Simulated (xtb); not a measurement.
# GFN0-xTB run of C2H5GaOS (SMILES O=CC[S][GaH2])

What is the energy change on altering one bond length of C2H5GaOS at GFN0-xTB? 

The calculation is run with xtb 6.7.1.

18 further runs of the same task are left out: 18 set aside as unsound or not needed.

## (1) The molecule

C2H5GaOS has 10 atoms, charge 0, and is taken as a singlet. As SMILES, `O=CC[S][GaH2]`. Geometry: a GFN2-xTB relaxation, a rough one for these elements and not checked as a minimum. This is one conformer, not always the lowest.

Bond lengths: O1–C2 1.222 Å, C2–C3 1.470 Å, C3–S4 1.830 Å, O1–Ga5 2.081 Å, S4–Ga5 2.287 Å, C2–H6 1.101 Å, C3–H7 1.093 Å, C3–H8 1.093 Å, Ga5–H9 1.550 Å, Ga5–H10 1.550 Å. Some angles: O1–C2–C3 124.3°, C2–O1–Ga5 118.1°, C2–C3–S4 114.5°, C3–S4–Ga5 96.8°, O1–Ga5–S4 86.2°, O1–C2–H6 119.2°, C3–C2–H6 116.5°, C2–C3–H7 109.2°, C2–C3–H8 109.4°, S4–C3–H7 108.2°.

## (2) Energy and gradient at GFN0-xTB

coord

```
$coord
      0.324125824896      1.500726001872      1.884529377783  o
      0.719078584943     -0.771726354775      1.999008986413  c
      0.374581512423     -2.528925986280     -0.123890444730  c
     -0.749314202937     -1.049894040320     -3.040550437262  s
     -0.944239452692      2.993458462236     -1.526199510032  ga
      1.381125235444     -1.599256322010      3.789486694973  h
      2.170841782925     -3.467723027733     -0.526175342141  h
     -0.964969748279     -4.005520185541      0.416231076210  h
     -3.540269613658      4.077783312546     -0.710310255724  h
      1.229058974195      4.851078140004     -2.162130145491  h
$end
```

Launch:

```
$ xtb coord --json --gfn0 --grad --parallel 1 > run.log
```

The program printed:

```text
* xtb version 6.7.1
[...]
[WARNING] Please study the warnings concerning your input carefully
-1- prog_main_parseArguments: The use of '--gfn0' is discouraged, please use '--gfn 0' next time
########################################################################
[...]
          :  # basis functions                  42          :
[...]
          :  # electrons                        28          :
[...]
 Zeroth order Hamiltonian       ...        0 min,  0.000 sec (  9.897%)
[...]
         ::                     SUMMARY                     ::
         :::::::::::::::::::::::::::::::::::::::::::::::::::::
         :: total energy             -14.811821879722 Eh    ::
         :: gradient norm              0.040227270688 Eh/a0 ::
         :: HOMO-LUMO gap              3.567142420784 eV    ::
         ::.................................................::
         :: H0 energy                -14.866029083347 Eh    ::
         :: repulsion energy           0.118383729519 Eh    ::
         :: electrostat energy        -0.052908703791 Eh    ::
         :: -> Gsolv                   0.000000000000 Eh    ::
         ::    -> Gsasa                0.000000000000 Eh    ::
         ::    -> Gshift               0.000000000000 Eh    ::
         :: dispersion energy         -0.002976735876 Eh    ::
         :: short-range corr.         -0.008291086227 Eh    ::
         :: add. restraining           0.000000000000 Eh    ::
         :: total charge              -0.000000000000 e     ::
         :::::::::::::::::::::::::::::::::::::::::::::::::::::
[...]
        14        2.0000           -0.4090228             -11.1301 (HOMO)
        15                         -0.2779327              -7.5629 (LUMO)
[...]
     #   Z          covCN         q      C6AA      α(0)
     1   8 o        1.521    -0.438    21.565     6.275
     2   6 c        2.834     0.096    27.287     8.533
     3   6 c        3.800    -0.172    26.693     7.446
     4  16 s        1.853    -0.127   143.761    20.216
     5  31 ga       3.385     0.540   239.492    33.889
     6   1 h        0.923     0.062     2.182     2.310
     7   1 h        0.924     0.075     2.027     2.227
     8   1 h        0.924     0.075     2.029     2.227
     9   1 h        0.906    -0.055     4.225     3.216
    10   1 h        0.906    -0.055     4.231     3.218
[...]
          | TOTAL ENERGY              -14.811821879722 Eh   |
          | GRADIENT NORM               0.040227270688 Eh/α |
          | HOMO-LUMO GAP               3.567142420784 eV   |
           -------------------------------------------------
[...]
```

Standard error:

```text
normal termination of xtb
```

Wall time 0.043 s (1 thread of Intel Xeon Platinum 8488C (Sapphire Rapids), shared host).

## (3) The distorted shape

coord

```
$coord
      0.993956257305      2.239083572738      1.614445940599  o
      1.388909017351     -0.033368783909      1.728925549229  c
      1.044411944832     -1.790568415414     -0.393973881914  c
     -0.079483770528     -0.311536469454     -3.310633874445  s
     -0.274409020283      3.731816033102     -1.796282947215  ga
      2.050955667853     -0.860898751144      3.519403257790  h
      2.840672215334     -2.729365456867     -0.796258779325  h
     -0.964969748279     -4.005520185541      0.416231076210  h
     -2.870439181249      4.816140883412     -0.980393692908  h
      1.898889406604      5.589435710870     -2.432213582674  h
$end
```

Launch:

```
$ xtb coord --grad -c 0 --gfn0 --json --parallel 1 > run.log
```

The program printed:

```text
* xtb version 6.7.1
[...]
[WARNING] Please study the warnings concerning your input carefully
-1- prog_main_parseArguments: The use of '--gfn0' is discouraged, please use '--gfn 0' next time
########################################################################
[...]
          :  # basis functions                  42          :
[...]
          :  # electrons                        28          :
[...]
 Zeroth order Hamiltonian       ...        0 min,  0.000 sec ( 11.098%)
[...]
         ::                     SUMMARY                     ::
         :::::::::::::::::::::::::::::::::::::::::::::::::::::
         :: total energy             -14.750177712192 Eh    ::
         :: gradient norm              0.087264213092 Eh/a0 ::
         :: HOMO-LUMO gap              2.781872049606 eV    ::
         ::.................................................::
         :: H0 energy                -14.784337057271 Eh    ::
         :: repulsion energy           0.100047875691 Eh    ::
         :: electrostat energy        -0.054328846301 Eh    ::
         :: -> Gsolv                   0.000000000000 Eh    ::
         ::    -> Gsasa                0.000000000000 Eh    ::
         ::    -> Gshift               0.000000000000 Eh    ::
         :: dispersion energy         -0.003268598789 Eh    ::
         :: short-range corr.         -0.008291085521 Eh    ::
         :: add. restraining           0.000000000000 Eh    ::
         :: total charge               0.000000000000 e     ::
         :::::::::::::::::::::::::::::::::::::::::::::::::::::
[...]
        14        2.0000           -0.4091199             -11.1327 (HOMO)
        15                         -0.3068879              -8.3508 (LUMO)
[...]
     #   Z          covCN         q      C6AA      α(0)
     1   8 o        1.521    -0.448    21.751     6.302
     2   6 c        2.834     0.146    26.185     8.359
     3   6 c        2.929    -0.226    35.860     9.790
     4  16 s        1.853    -0.102   142.702    20.141
     5  31 ga       3.385     0.543   239.394    33.883
     6   1 h        0.923     0.057     2.240     2.341
     7   1 h        0.924     0.107     1.724     2.053
     8   1 h        0.053     0.029     6.454     4.645
     9   1 h        0.906    -0.053     4.171     3.195
    10   1 h        0.906    -0.055     4.213     3.211
[...]
          | TOTAL ENERGY              -14.750177712192 Eh   |
          | GRADIENT NORM               0.087264213092 Eh/α |
          | HOMO-LUMO GAP               2.781872049606 eV   |
           -------------------------------------------------
[...]
```

Standard error:

```text
normal termination of xtb
```

Wall time 0.042 s (1 thread of Intel Xeon Platinum 8488C (Sapphire Rapids), shared host).

## (4) Results

At GFN0-xTB:

```
                                                         quantity         value
                                        first shape: total energy  -14.81182 Eh
                                       first shape: dipole moment        5.97 D
                                         first shape: HOMO energy     -11.13 eV
                                         first shape: LUMO energy      -7.56 eV
                                       first shape: HOMO–LUMO gap       3.57 eV
                                   first shape: dispersion energy  -7.82 kJ/mol
                            first shape: largest force on an atom    1.461 eV/Å
                      first shape: mean polarisability (D4 model)    89.6 bohr³
                                    distorted shape: total energy  -14.75018 Eh
                                   distorted shape: dipole moment        5.29 D
                                     distorted shape: HOMO energy     -11.13 eV
                                     distorted shape: LUMO energy      -8.35 eV
                                   distorted shape: HOMO–LUMO gap       2.78 eV
                               distorted shape: dispersion energy  -8.58 kJ/mol
                        distorted shape: largest force on an atom    3.333 eV/Å
                  distorted shape: mean polarisability (D4 model)    93.9 bohr³
energy change with the C3–H8 bond stretched from 1.093 to 1.640 Å      1.677 eV
```

What this shows: With the C3–H8 bond stretched from 1.093 to 1.640 Å the energy rises by 1.68 eV (39 kcal/mol). The first shape isn't relaxed at this level, so the change isn't measured from a minimum. The largest force (first shape) is 1.46 eV/Å: the shape isn't a stationary point for this species at this level.
